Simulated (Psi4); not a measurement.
# UPBE0/aug-cc-pVDZ (sweep point 4) run of [H2]+ (SMILES [H][H+])

What is the vertical electron affinity of [H2]+ at UPBE0/aug-cc-pVDZ (sweep point 4)? 

The calculation is run with Psi4 1.11.

### Step 1. The structure to begin with

[H2]+: 2 atoms, total charge +1, spin state doublet. As SMILES, `[H][H+]`. The coordinates come from a GFN2-xTB relaxation.

### Step 2. A single-point energy at UPBE0/aug-cc-pVDZ (sweep point 4)

File calc.inp:

```
memory 1600 MB

molecule system {
  1 2
  H      0.00000000     0.00000000     0.00000000
  H      0.00000000     0.00000000     1.94057865
  units bohr
  symmetry c1
}

set {
  basis                aug-cc-pVDZ
  reference            uks
  puream               true
  scf_type             pk
  dft_radial_points    99
  dft_spherical_points 590
  maxiter              150
}

e_tot, wfn = energy('pbe0', return_wfn=True)
```

On the command line:

```bash
$ psi4 -n 1 calc.inp calc.out
```

calc.out:

```text
[...]
  Running in c1 symmetry.
[...]
  Nuclear repulsion =    0.515310214301286
[...]
  Multiplicity = 2
[...]
  Nalpha       = 1
  Nbeta        = 0
[...]
    Number of basis functions: 18
[...]
   @UKS iter   1:    -0.59045424580479    3.46270e-01   6.59647e-03 ADIIS/DIIS
[...]
   @UKS iter   4:    -0.60686205499544   -1.74471e-09   2.58893e-07 DIIS
[...]
   @S^2 Observed:                7.500000000E-01
[...]
    Orbital Energies [Eh]
    ---------------------
    Alpha Occupied:
       1A     -0.943883
    Alpha Virtual:
       2A     -0.405758     3A     -0.164573     4A     -0.164383
       5A     -0.164383     6A     -0.089326     7A      0.036156
       8A      0.065125     9A      0.065125    10A      0.225787
      11A      0.254081    12A      0.297695    13A      0.909460
      14A      0.909460    15A      1.055350    16A      1.340013
      17A      1.340013    18A      2.031178
    Beta Occupied:
[...]
  @UKS Final Energy:    -0.60686205499544
   => Energetics <=
    Nuclear Repulsion Energy =              0.5153102143012859
    One-Electron Energy =                  -1.1159921206501928
    Two-Electron Energy =                   0.2512265937297944
    DFT Exchange-Correlation Energy =      -0.2574067423763317
    Empirical Dispersion Energy =           0.0000000000000000
    VV10 Nonlocal Energy =                  0.0000000000000000
    Total Energy =                         -0.6068620549954442
[...]
 Multipole Moments:
 ------------------------------------------------------------------------------------
     Multipole            Electronic (a.u.)      Nuclear  (a.u.)        Total (a.u.)
 ------------------------------------------------------------------------------------
 L = 1.  Multiply by 2.5417464519 to convert [e a0] to [Debye]
 Dipole X            :          0.0000000            0.0000000            0.0000000
 Dipole Y            :          0.0000000            0.0000000            0.0000000
 Dipole Z            :          0.0000000            0.0000000            0.0000000
 Magnitude           :                                                    0.0000000
[...]
```

Run time: 2.2 s. Hardware: 1 thread of Intel Xeon Platinum 8488C (Sapphire Rapids), shared host; peak memory 0.26 GiB.

### Step 3. Singlet neutral H2

File calc.in:

```
memory 1600 mb

molecule system {
  0 1
  H      0.00000000     0.00000000     0.00000000
  H      0.00000000     0.00000000     1.94057865
  units bohr
  symmetry c1
}

set {
  basis                aug-cc-pVDZ
  puream               true
  scf_type             pk
  dft_radial_points    99
  dft_spherical_points 590
}

e, wfn = energy("pbe0", return_wfn=True)
```

On the command line:

```bash
$ psi4 -n 1 calc.in calc.out
```

calc.out:

```text
[...]
  Running in c1 symmetry.
[...]
  Nuclear repulsion =    0.515310214301286
[...]
  Multiplicity = 1
[...]
  Nalpha       = 1
  Nbeta        = 1
[...]
    Number of basis functions: 18
[...]
   @RKS iter   1:    -1.13424881987811   -1.97524e-01   2.23425e-03 DIIS/ADIIS
[...]
   @RKS iter   4:    -1.13571690572186   -1.13849e-08   1.26632e-07 DIIS
[...]
    Orbital Energies [Eh]
    ---------------------
    Doubly Occupied:
       1A     -0.390105
    Virtual:
       2A     -0.005283     3A      0.036886     4A      0.103648
       5A      0.171337     6A      0.171337     7A      0.317384
       8A      0.349169     9A      0.349169    10A      0.527375
      11A      0.613793    12A      0.678619    13A      1.400108
      14A      1.400108    15A      1.564371    16A      1.825356
      17A      1.825356    18A      2.539601
    Final Occupation by Irrep:
[...]
  @RKS Final Energy:    -1.13571690572186
   => Energetics <=
    Nuclear Repulsion Energy =              0.5153102143012859
    One-Electron Energy =                  -2.1853745698462967
    Two-Electron Energy =                   1.0062371623165092
    DFT Exchange-Correlation Energy =      -0.4718897124933588
    Empirical Dispersion Energy =           0.0000000000000000
    VV10 Nonlocal Energy =                  0.0000000000000000
    Total Energy =                         -1.1357169057218603
[...]
 Multipole Moments:
 ------------------------------------------------------------------------------------
     Multipole            Electronic (a.u.)      Nuclear  (a.u.)        Total (a.u.)
 ------------------------------------------------------------------------------------
 L = 1.  Multiply by 2.5417464519 to convert [e a0] to [Debye]
 Dipole X            :          0.0000000            0.0000000            0.0000000
 Dipole Y            :          0.0000000            0.0000000            0.0000000
 Dipole Z            :          0.0000000            0.0000000            0.0000000
 Magnitude           :                                                    0.0000000
[...]
```

Wall time 1.9 s (1 thread of Intel Xeon Platinum 8488C (Sapphire Rapids), shared host); peak memory 0.26 GiB.

### Step 4. Outcome

At UPBE0/aug-cc-pVDZ (sweep point 4):

| quantity | value |
| --- | --- |
| doublet [H2]+: total energy | -0.60686 Eh |
| doublet [H2]+: HOMO energy (highest over α and β) | -25.68 eV |
| doublet [H2]+: ⟨S²⟩ | 0.750 |
| singlet neutral H2: total energy | -1.13572 Eh |
| singlet neutral H2: dipole moment | 0.00 D |
| singlet neutral H2: HOMO energy | -10.62 eV |
| singlet neutral H2: LUMO energy | -0.14 eV |
| singlet neutral H2: HOMO–LUMO gap | 10.47 eV |
| vertical electron affinity (to the singlet neutral) | 14.391 eV |

What this shows: At fixed nuclei the extra electron is bound by 14.39 eV (1389 kJ/mol).
